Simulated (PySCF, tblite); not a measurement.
# C₆H₁₀B₂S: geometry, infrared bands and NMR shifts

What infrared bands and NMR shifts should C₆H₁₀B₂S (`Bc1ccc(B(C)C)s1`) show?

Programs: tblite 0.8.0 and PySCF 2.14.0, with density-fitted response routines of our own. Each step states its level of theory. These are calculated values for one molecule in the gas phase, unless marked as measured. Atoms count from 0, in the outputs and in this text.

## (1) Starting geometry

19 atoms, charge 0, multiplicity 1; geometry from: force field or distance geometry start.

Bonds of the start (Å): B0–C1 1.57, C1–C2 1.37, C2–C3 1.36, C3–C4 1.35, C4–B5 1.56, B5–C6 1.60, B5–C7 1.56, C4–S8 1.92, S8–C1 1.89, B0–H9 1.18, B0–H10 1.19, C2–H11 1.10, C3–H12 1.12, C6–H13 1.11, C6–H14 1.11, C6–H15 1.12, C7–H16 1.13, C7–H17 1.11, C7–H18 1.13.

## (2) Geometry optimisation with GFN2-xTB

The job: settings as JSON, then the geometry in Å.

```
{"job": {"kind": "relax", "xc": "GFN2-xTB", "basis": "xTB"}, "charge": 0, "multiplicity": 1}
B      4.079200     0.236300    -0.049800
C      2.520500     0.047500    -0.062800
C      1.864500    -1.146500     0.041600
C      0.509900    -1.082100     0.007200
C     -0.063100     0.139700    -0.088600
B     -1.592800     0.459400    -0.146000
C     -2.240100     1.018800     1.203400
C     -2.564600    -0.137900    -1.216900
S      1.307400     1.485900    -0.190600
H      4.758000     0.076900    -0.999300
H      4.679000     0.487100     0.952100
H      2.409500    -2.102500     0.128300
H     -0.126500    -2.000700     0.094400
H     -1.467300     0.954900     2.003400
H     -2.541300     2.084900     1.121500
H     -3.079700     0.342200     1.510100
H     -2.629600    -1.250600    -1.023300
H     -2.251700     0.073800    -2.261400
H     -3.581200     0.322200    -1.030900
```

Command:

```console
$ OMP_NUM_THREADS=1 python probes_run.py task.json out
```

The driver reads the jobs from task.json and runs them one after another.

The log of the run:

```text
step      E/eV     max force
  0    -641.51382    4.102
  1    -641.97639    2.945
  2    -642.23022    1.293
  3    -642.28882    0.516
  4    -642.31586    0.326
  5    -642.33174    0.390
  6    -642.34604    0.300
  7    -642.35857    0.315
  8    -642.36987    0.221
  9    -642.37704    0.197
 10    -642.38372    0.233
 11    -642.39191    0.279
 12    -642.40136    0.273
 13    -642.40989    0.224
 14    -642.41708    0.213
 15    -642.42565    0.326
 16    -642.43969    0.378
 17    -642.45870    0.410
 18    -642.47640    0.343
 19    -642.49213    0.337
 20    -642.51008    0.480
 21    -642.53127    0.497
 22    -642.55912    0.442
 23    -642.59126    0.465
 24    -642.62375    0.451
 25    -642.65651    0.589
 26    -642.67509    0.609
 27    -642.67820    0.755
 28    -642.71147    0.260
 29    -642.72088    0.256
 30    -642.74161    0.309
 31    -642.75180    0.288
 32    -642.77073    0.256
 33    -642.78189    0.178
 34    -642.79116    0.251
 35    -642.79900    0.278
 36    -642.80569    0.234
 37    -642.81023    0.141
 38    -642.81325    0.144
 39    -642.81567    0.141
 40    -642.81834    0.118
 41    -642.82082    0.136
 42    -642.82430    0.146
 43    -642.82826    0.157
 44    -642.83206    0.136
 45    -642.83557    0.147
 46    -642.84001    0.177
 47    -642.84583    0.223
 48    -642.85154    0.192
 49    -642.85538    0.129
 50    -642.85753    0.143
 51    -642.85931    0.155
 52    -642.86161    0.137
 53    -642.86587    0.093
 54    -642.86749    0.096
 55    -642.86886    0.091
 56    -642.87019    0.084
 57    -642.87175    0.073
 58    -642.87299    0.071
 59    -642.87395    0.072
 60    -642.87491    0.078
 61    -642.87624    0.087
 62    -642.87785    0.093
 63    -642.87941    0.086
 64    -642.88078    0.074
 65    -642.88219    0.077
 66    -642.88368    0.080
 67    -642.88497    0.069
 68    -642.88596    0.073
 69    -642.88688    0.064
 70    -642.88799    0.090
 71    -642.88930    0.106
 72    -642.89027    0.078
 73    -642.89076    0.050
 74    -642.89115    0.055
 75    -642.89173    0.056
 76    -642.89248    0.068
 77    -642.89321    0.053
 78    -642.89372    0.048
 79    -642.89413    0.048
 80    -642.89467    0.057
 81    -642.89554    0.078
 82    -642.89684    0.087
 83    -642.89848    0.113
 84    -642.90030    0.104
 85    -642.90249    0.117
 86    -642.90522    0.138
 87    -642.90814    0.129
 88    -642.91041    0.109
 89    -642.91216    0.090
 90    -642.91361    0.101
 91    -642.91495    0.090
 92    -642.91611    0.076
 93    -642.91690    0.068
 94    -642.91771    0.089
 95    -642.91894    0.089
 96    -642.92032    0.066
 97    -642.92129    0.064
 98    -642.92213    0.067
 99    -642.92301    0.076
100    -642.92419    0.079
101    -642.92544    0.075
102    -642.92669    0.082
103    -642.92780    0.081
104    -642.92885    0.076
105    -642.92952    0.064
106    -642.93005    0.065
107    -642.93051    0.059
108    -642.93104    0.042
109    -642.93154    0.045
110    -642.93206    0.059
111    -642.93272    0.075
112    -642.93349    0.072
113    -642.93424    0.069
114    -642.93476    0.066
115    -642.93525    0.051
116    -642.93585    0.065
117    -642.93681    0.069
118    -642.93780    0.071
119    -642.93883    0.062
120    -642.93975    0.067
121    -642.94056    0.059
122    -642.94109    0.063
123    -642.94171    0.067
124    -642.94235    0.056
125    -642.94308    0.071
126    -642.94389    0.083
127    -642.94458    0.098
128    -642.94537    0.065
129    -642.94624    0.050
130    -642.94667    0.045
131    -642.94701    0.048
132    -642.94735    0.049
133    -642.94770    0.038
134    -642.94792    0.026
135    -642.94807    0.023
136    -642.94815    0.016
137    -642.94819    0.012
138    -642.94822    0.013
139    -642.94825    0.014
140    -642.94828    0.016
141    -642.94832    0.019
142    -642.94836    0.015
143    -642.94838    0.010
144    -642.94840    0.008
```

Step by step: (not every step is listed)

```csv
step,energy from step 0 (eV),largest force (eV/Å)
0,0.0000,4.1023
1,-0.4626,2.9455
2,-0.7164,1.2935
3,-0.7750,0.5159
4,-0.8020,0.3265
5,-0.8179,0.3896
6,-0.8322,0.3004
7,-0.8447,0.3149
8,-0.8560,0.2209
21,-1.0174,0.4968
34,-1.2773,0.2507
47,-1.3320,0.2235
60,-1.3611,0.0779
73,-1.3769,0.0495
86,-1.3914,0.1381
99,-1.4092,0.0764
112,-1.4197,0.0719
125,-1.4293,0.0705
138,-1.4344,0.0133
139,-1.4344,0.0136
140,-1.4345,0.0158
141,-1.4345,0.0189
142,-1.4345,0.0150
143,-1.4346,0.0105
144,-1.4346,0.0082
```

Distances of close pairs at the start and the end, largest changes first:

```csv
bond,before (Å),after (Å),change (Å)
C4–S8,1.924,1.736,-0.188
C1–S8,1.886,1.740,-0.146
B0–C1,1.570,1.521,-0.049
C3–H12,1.121,1.076,-0.045
C7–H18,1.131,1.087,-0.044
C7–H16,1.131,1.089,-0.043
C2–C3,1.357,1.393,+0.036
C6–H15,1.121,1.089,-0.032
```

The end geometry stands in the next job.

## (3) Vibrational analysis with GFN2-xTB

The job: settings as JSON, then the geometry in Å.

```
{"job": {"kind": "ir", "xc": "GFN2-xTB", "basis": "xTB"}, "charge": 0, "multiplicity": 1}
B      3.914647     0.134582     0.529493
C      2.458101    -0.113572     0.169623
C      1.926283    -1.065276    -0.685527
C      0.538249    -1.026838    -0.791582
C     -0.063769    -0.042964    -0.026068
B     -1.561930     0.296745     0.100939
C     -2.040033     1.504412     0.992228
C     -2.616625    -0.566789    -0.698913
S      1.160790     0.834679     0.835912
H      4.742309    -0.534893     0.045568
H      4.197097     0.985118     1.280200
H      2.547597    -1.767219    -1.214814
H     -0.028301    -1.697875    -1.413735
H     -1.238768     2.010943     1.525156
H     -2.546788     2.246920     0.376057
H     -2.777396     1.180784     1.725958
H     -2.474837    -1.633909    -0.537019
H     -2.498682    -0.406717    -1.770516
H     -3.647748    -0.328879    -0.450421
```

The log of the run:

```text
mode    cm-1     km/mol
  1      31.0      1.17
  2      40.8      0.06
  3      73.9      1.65
  4      91.9      1.64
  5     127.9      0.08
  6     199.2      0.02
  7     246.9      0.11
  8     253.0      0.01
  9     253.2      0.39
 10     353.1      0.68
 11     361.7      0.92
 12     446.2      0.71
 13     476.2      1.31
 14     557.2      0.38
 15     610.4      0.30
 16     679.7      6.21
 17     722.4     19.74
 18     723.5      0.58
 19     806.6    117.59
 20     811.5     12.81
 21     816.6     34.03
 22     839.6      7.60
 23     862.3      5.80
 24     865.6      0.06
 25     872.1    132.89
 26     960.7      4.73
 27    1055.6      7.89
 28    1116.8     61.82
 29    1144.4    111.74
 30    1166.5     88.21
 31    1202.6    152.19
 32    1219.6    309.23
 33    1341.4     13.73
 34    1384.0     45.46
 35    1389.9     26.07
 36    1422.0      0.56
 37    1481.4      0.77
 38    1488.7     17.04
 39    1491.0      1.87
 40    1495.4    111.97
 41    1500.1     22.43
 42    2638.4    177.34
 43    2675.3    118.25
 44    3000.6      1.38
 45    3003.5     47.46
 46    3018.3     13.10
 47    3022.2     29.99
 48    3037.1     26.51
 49    3042.9     52.57
 50    3113.2     12.71
 51    3124.2     36.76
```

Which atoms move in the most intense modes:

| cm⁻¹ | km/mol | atoms |
| --- | --- | --- |
| 807 | 117.6 | H11 22 %, H12 20 %, H10 18 %, H9 17 % |
| 872 | 132.9 | B5 26 %, H14 15 %, H17 13 %, H16 10 % |
| 1144 | 111.7 | B5 51 %, H12 15 % |
| 1203 | 152.2 | B5 28 %, H11 19 %, C1 12 %, C4 12 % |
| 1220 | 309.2 | B0 20 %, H10 18 %, H9 16 %, H12 14 % |
| 1495 | 112.0 | C1 19 %, C2 18 %, C4 14 %, C3 14 % |
| 2638 | 177.3 | H9 54 %, H10 42 % |
| 2675 | 118.2 | H10 50 %, H9 38 %, B0 11 % |

## (4) Nuclear shieldings: PBE0/pcSseg-1

Settings changed since step 3:

```diff
@@ -1,2 +1,2 @@
-{"job": {"kind": "ir", "xc": "GFN2-xTB", "basis": "xTB"}, "charge": 0, "multiplicity": 1}
+{"job": {"kind": "nmr", "xc": "PBE0", "basis": "pcSseg-1"}, "charge": 0, "multiplicity": 1}
 B      3.914647     0.134582     0.529493
```

Level: GIAO PBE0/pcSseg-1 NMR shielding, non-relativistic, gas phase.

The log of the run:

```text
coarse grid: 16512 points
cycle   1  E = -681.8866009623  dE =  1.169e+00  |g| = 4.843e-01  |ddm| = 4.079e+00
cycle   2  E = -681.8752705520  dE =  1.133e-02  |g| = 5.308e-01  |ddm| = 9.686e-01
cycle   3  E = -681.9486151581  dE = -7.334e-02  |g| = 9.459e-02  |ddm| = 5.843e-01
cycle   4  E = -681.9509552603  dE = -2.340e-03  |g| = 4.174e-02  |ddm| = 1.787e-01
cycle   5  E = -681.9514299149  dE = -4.747e-04  |g| = 1.006e-02  |ddm| = 4.622e-02
cycle   6  E = -681.9514524226  dE = -2.251e-05  |g| = 3.462e-03  |ddm| = 1.142e-02
cycle   7  E = -681.9514552252  dE = -2.803e-06  |g| = 1.381e-03  |ddm| = 4.585e-03
final grid: 155136 points
cycle   8  E = -682.0029409380  dE = -3.683e-05  |g| = 1.072e-02  |ddm| = 3.795e-02
cycle   9  E = -682.0028991636  dE =  4.177e-05  |g| = 1.608e-02  |ddm| = 2.679e-02
cycle  10  E = -682.0029693617  dE = -7.020e-05  |g| = 2.831e-03  |ddm| = 1.960e-02
cycle  11  E = -682.0029717005  dE = -2.339e-06  |g| = 4.324e-04  |ddm| = 3.263e-03
cycle  12  E = -682.0029717423  dE = -4.179e-08  |g| = 1.859e-04  |ddm| = 6.428e-04
cycle  13  E = -682.0029717505  dE = -8.260e-09  |g| = 6.514e-05  |ddm| = 2.394e-04
cycle  14  E = -682.0029717516  dE = -1.094e-09  |g| = 2.232e-05  |ddm| = 7.696e-05
cycle  15  E = -682.0029717518  dE = -1.323e-10  |g| = 3.987e-06  |ddm| = 2.621e-05
converged SCF energy = -682.0029717518

GIAO shielding tensors (ppm)
atom      isotropic    diamagn.    paramagn.     s11        s22        s33       span
  0 B       37.372     189.709    -152.338    -15.522     -2.087    129.725    145.247
  1 C       18.370     261.785    -243.415    -57.135    -30.664    142.909    200.044
  2 C       33.348     254.951    -221.603    -44.435      9.767    134.712    179.148
  3 C       42.294     253.969    -211.675    -39.927     21.985    144.825    184.752
  4 C       10.975     260.905    -249.930    -55.037    -37.856    125.818    180.854
  5 B       28.975     186.585    -157.610    -41.780     10.085    118.621    160.401
  6 C      171.889     254.067     -82.179    153.827    174.466    187.373     33.546
  7 C      176.649     253.116     -76.466    159.558    182.238    188.153     28.595
  8 S      167.827    1059.892    -892.065     29.655    113.287    360.539    330.884
  9 H       24.556      28.761      -4.205     20.252     25.889     27.527      7.274
 10 H       24.776      29.318      -4.542     19.759     25.628     28.942      9.183
 11 H       23.528      32.732      -9.204     20.668     24.113     25.802      5.135
 12 H       23.607      34.070     -10.462     19.870     23.410     27.543      7.672
 13 H       30.090      32.822      -2.732     24.067     30.833     35.369     11.301
 14 H       30.570      29.501       1.069     26.582     29.162     35.967      9.385
 15 H       30.516      29.469       1.047     26.335     29.265     35.948      9.614
 16 H       30.374      31.510      -1.136     25.536     29.930     35.654     10.118
 17 H       30.610      30.854      -0.244     26.177     29.530     36.123      9.945
 18 H       30.488      29.210       1.277     26.020     29.959     35.484      9.464
```

It took 44 s on 1 thread of Arm Neoverse V2, shared host; peak memory 0.91 GiB.

The references, computed at this level on geometries of the same kind, shield at (ppm): ¹H TMS 31.72, ¹³C TMS 186.9, ¹¹B BF3·OEt2 100.1, ³³S CS2 504. Their shielding less the atom's gives the shift. The references are single molecules in the gas phase. Atoms listed in one row are averaged.

```csv
atoms,environment,σ (ppm),δ (ppm),δ scaled to CDCl3
C4,substituted aromatic carbon next to the ring sulfur,11.0,176.0,165.4
C1,substituted aromatic carbon next to the ring sulfur,18.4,168.6,158.2
C2,aromatic CH,33.3,153.6,148.0
C3,aromatic CH,42.3,144.6,139.2
"C6, C7",methyl carbon bonded to B,174.3,12.7,10.4
H11,hydrogen on an aromatic CH,23.53,8.19,7.83
H12,hydrogen on an aromatic CH,23.61,8.11,7.75
"H9, H10",hydrogen on a boron bonded to C,24.67,7.05,–
"H13, H14, H15, H16, H17, H18",hydrogen on a methyl carbon bonded to B,30.44,1.28,1.31
B5,boron bonded to 3 C,29.0,71.1,–
B0,"boron bonded to C, 2 H",37.4,62.7,–
S8,aromatic ring sulfur,168,336,–
```

The scaled column applies a straight-line fit of computed shieldings to shifts measured in CDCl3, with any fitted terms for Cl, Br or S neighbours (root-mean-square error 0.16 ppm for H, 1.9 ppm for C).

Charges from the same density, by scheme (e):

| atoms | Mulliken | IAO | Hirshfeld | ESP fit |
| --- | --- | --- | --- | --- |
| B0 | 0.29 | -0.02 | 0.10 | 0.15 |
| C1 | -0.50 | -0.26 | -0.10 | 0.09 |
| C2 | -0.01 | -0.13 | -0.05 | -0.27 |
| C3 | -0.03 | -0.15 | -0.05 | -0.07 |
| C4 | -0.52 | -0.25 | -0.09 | -0.31 |
| B5 | 0.62 | 0.29 | 0.18 | 0.77 |
| C6, C7 | -0.53 | -0.58 | -0.20 | -0.73 |
| S8 | 0.30 | 0.37 | 0.14 | -0.04 |

Mayer bond orders: B0–C1 1.04, C1–C2 1.44, C2–C3 1.38, C3–C4 1.48, C4–B5 0.88, B5–C6 1.04, B5–C7 1.04, C4–S8 1.22, S8–C1 1.17.

Ring of atoms C1, C2, C3, C4, S8: NICS(0) -10.1, NICS(1) -11.5, NICS(1)zz -27.1 ppm (means of both faces).

## (5) Results

```
                                                               quantity                                 value
                              strongest single infrared mode (GFN2-xTB)                 1220 cm⁻¹, 309 km/mol
                                           zero-point energy (GFN2-xTB)                         89.6 kcal/mol
¹³C shifts against TMS (PBE0/pcSseg-1, means over atoms taken as alike)  176.0, 168.6, 153.6, 144.6, 12.7 ppm
 ¹H shifts against TMS (PBE0/pcSseg-1, means over atoms taken as alike)            8.19, 8.11, 7.05, 1.28 ppm
                            ¹¹B shifts against BF3·OEt2 (PBE0/pcSseg-1)                        71.1, 62.7 ppm
                                 ³³S shifts against CS2 (PBE0/pcSseg-1)                               336 ppm
```

In words: The optimisation took 144 steps and gained 1.435 eV; among the close pairs (by a distance rule), C4–S8 changed most, from 1.924 to 1.736 Å. No mode is imaginary among the 51: a minimum at this level. The strongest single mode, at 1220 cm⁻¹, has its largest shares on B0, H10, H9 and H12 (the list is cut at 4 atoms). GFN2-xTB is a fitted tight-binding method: band positions and strengths are rough. Its intensities can rank the bands wrongly. At PBE0/pcSseg-1: Shielding is most anisotropic at S8 (span 331 ppm, paramagnetic term -892 ppm). NICS(1)zz of -27 ppm above the planar ring from C1 marks a diatropic (aromatic) ring current.
